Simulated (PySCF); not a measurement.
**GaH3 (SMILES [GaH3]): levels of theory compared**

We compute a comparison of 4 runs (CCSDT(Q)/STO-6G, CCSDT/STO-6G, NEVPT2(2,2)/STO-6G, QCISD(T)/STO-6G) of GaH3. Input form: a Python script.

The results are computed with PySCF 2.14.0.

19 further runs of the same task are left out: 12 that didn't finish, 7 set aside as unsound or not needed.

## 1. The molecule

The species is GaH3 (4 atoms), meant as a singlet with charge 0. As SMILES, `[GaH3]`. Geometry: relaxed at PBE0-D4/def2-TZVP.

Bond lengths: Ga1–H2 1.568 Å, Ga1–H3 1.568 Å, Ga1–H4 1.568 Å. Angles: H2–Ga1–H3 120.0°, H2–Ga1–H4 120.0°, H3–Ga1–H4 120.0°.

## 2. The energy at CCSDT(Q)/STO-6G (run 1)

The input, job.py:

```python
from pyscf import gto, scf, cc

mol = gto.Mole()
mol.atom = [
    ('Ga', (0.013400, -0.014900, -0.004600)),
    ('H', (1.252400, 0.343800, 0.887700)),
    ('H', (-0.552100, -1.477800, -0.009700)),
    ('H', (-0.658400, 1.088700, -0.893700)),
]
mol.basis = 'sto-6g'
mol.charge = 0
mol.verbose = 3
mol.max_memory = 1860
mol.build()

calc0 = scf.RHF(mol)
calc0.conv_tol = 1e-10
calc0.kernel()
if not calc0.converged:
    calc0 = calc0.newton().run(calc0.mo_coeff, calc0.mo_occ)

mycc = cc.CCSDT(calc0, frozen=9)
mycc.kernel()
e_bracket, e_q = mycc.ccsdt_q()
e_tot = mycc.e_tot + e_q
print('Final energy', e_tot)
```

Started as:

```console
$ OMP_NUM_THREADS=1 python job.py
```

Log:

```text
converged SCF energy = -1914.35041438047
_make_eris_incore_RCCSDT

WARN: A large `blksize` is being used, which may cause large memory consumption
      for storing contraction intermediates. If memory is sufficient, consider using
      `pyscf.cc.rccsdt_highm.RCCSDT` instead.

RCCSDT converged
E(RCCSDT) = -1914.422659455997   E_corr = -0.07224507552278754
E_corr(same-spin) = -0.00581525578518348
E_corr(oppo-spin) = -0.0664298197376041
_make_eris_incore_RCCSDT
Final energy -1914.4242053452351
```

It took 3 s on 1 thread of Arm Neoverse V1, shared host; peak memory 0.13 GiB.

## 3. A single-point energy at CCSDT/STO-6G (run 2)

The input, calc.py:

```python
from pyscf import gto, scf, cc

mol = gto.Mole()
mol.atom = '''
Ga     0.025322    -0.028157    -0.008693
H      2.366693     0.649688     1.677510
H     -1.043318    -2.792637    -0.018330
H     -1.244196     2.057345    -1.688848
'''
mol.max_memory = 1860
mol.unit = 'bohr'
mol.basis = 'sto-6g'
mol.verbose = 3
mol.build()

mf = scf.RHF(mol)
mf.conv_tol = 1e-10
mf.kernel()
if not mf.converged:
    mf = mf.newton().run(mf.mo_coeff, mf.mo_occ)

mycc = cc.CCSDT(mf, frozen=9)
mycc.kernel()
etot = mycc.e_tot
print(f'total energy: {etot:.8f} hartree')
```

Started as:

```console
$ OMP_NUM_THREADS=1 python calc.py
```

Log:

```text
converged SCF energy = -1914.35041437733
_make_eris_incore_RCCSDT

WARN: A large `blksize` is being used, which may cause large memory consumption
      for storing contraction intermediates. If memory is sufficient, consider using
      `pyscf.cc.rccsdt_highm.RCCSDT` instead.

RCCSDT converged
E(RCCSDT) = -1914.422659329381   E_corr = -0.07224495204706696
E_corr(same-spin) = -0.00581524668668029
E_corr(oppo-spin) = -0.0664297053603867
total energy: -1914.42265933 hartree
```

Wall time 2.2 s (1 thread of Arm Neoverse V1, shared host); peak memory 0.13 GiB.

Run 3 isn't shown in full; the table further down has it.

## 4. A single-point energy at QCISD(T)/STO-6G (run 4)

The input, mol.xyz:

```xyz
4
GaH3
Ga     0.013400    -0.014900    -0.004600
H      1.252400     0.343800     0.887700
H     -0.552100    -1.477800    -0.009700
H     -0.658400     1.088700    -0.893700
```

The input, calc.py:

```python
from pyscf import gto, scf, cc

molecule = gto.M(
    atom='mol.xyz',
    verbose=3,
    max_memory=1860,
    basis='sto-6g',
)

calc0 = scf.RHF(molecule)
calc0.conv_tol = 1e-10
calc0.kernel()
if not calc0.converged:
    calc0 = calc0.newton().run(calc0.mo_coeff, calc0.mo_occ)

mycc = cc.QCISD(calc0, frozen=9)
mycc.kernel()
e_t = mycc.qcisd_t()
e_tot = mycc.e_tot + e_t
print('Final energy', e_tot)
```

Started as:

```console
$ OMP_NUM_THREADS=1 python calc.py
```

Log:

```text
converged SCF energy = -1914.35041438047
E(QCISD) = -1914.418788415234  E_corr = -0.06837403475928985
QCISD(T) correction = -0.00466988389716674
Final energy -1914.4234582991307
```

Run time: 1 s. Hardware: 1 thread of Arm Neoverse V1, shared host; peak memory 0.13 GiB.

## 5. Overview of the runs

| run | level | frozen core orbitals | active selection | energy (Eh) | dipole moment (D) of the reference | HOMO energy (eV) | LUMO energy (eV) | wall time |
| --- | --- | --- | --- | --- | --- | --- | --- | --- |
| 1 | CCSDT(Q)/STO-6G | 9 | – | -1914.424205 | 0.01 | -7.02 | 4.53 | 3 s |
| 2 | CCSDT/STO-6G | 9 | – | -1914.422659 | 0.01 | -7.02 | 4.53 | 2.2 s |
| 3 | NEVPT2(2,2)/STO-6G | – | mp2 natural orbitals | -1914.405302 | 0.01 | -7.02 | 4.53 | 1.9 s |
| 4 | QCISD(T)/STO-6G | 9 | – | -1914.423458 | 0.01 | -7.02 | 4.53 | 1 s |

## 6. Summary of results

| quantity | value |
| --- | --- |
| run 4: total energy | -1914.42346 Eh |
| run 4: dipole moment (Hartree–Fock density) | 0.01 D |
| run 4: HOMO energy (Hartree–Fock orbitals) | -7.02 eV |
| run 4: LUMO energy (Hartree–Fock orbitals) | 4.53 eV |
| run 4: HOMO–LUMO gap (Hartree–Fock orbitals) | 11.55 eV |
| run 4: correlation energy (9 core orbitals frozen) | -73.0 mEh |
| run 4: (T) correction | -4.67 mEh |
| run 4: T1 diagnostic | 0.023 |

What this shows: In runs 1, 2, 3, 4 the basis is minimal, so the values are rough. All runs together took 8 s, the longest 3 s.
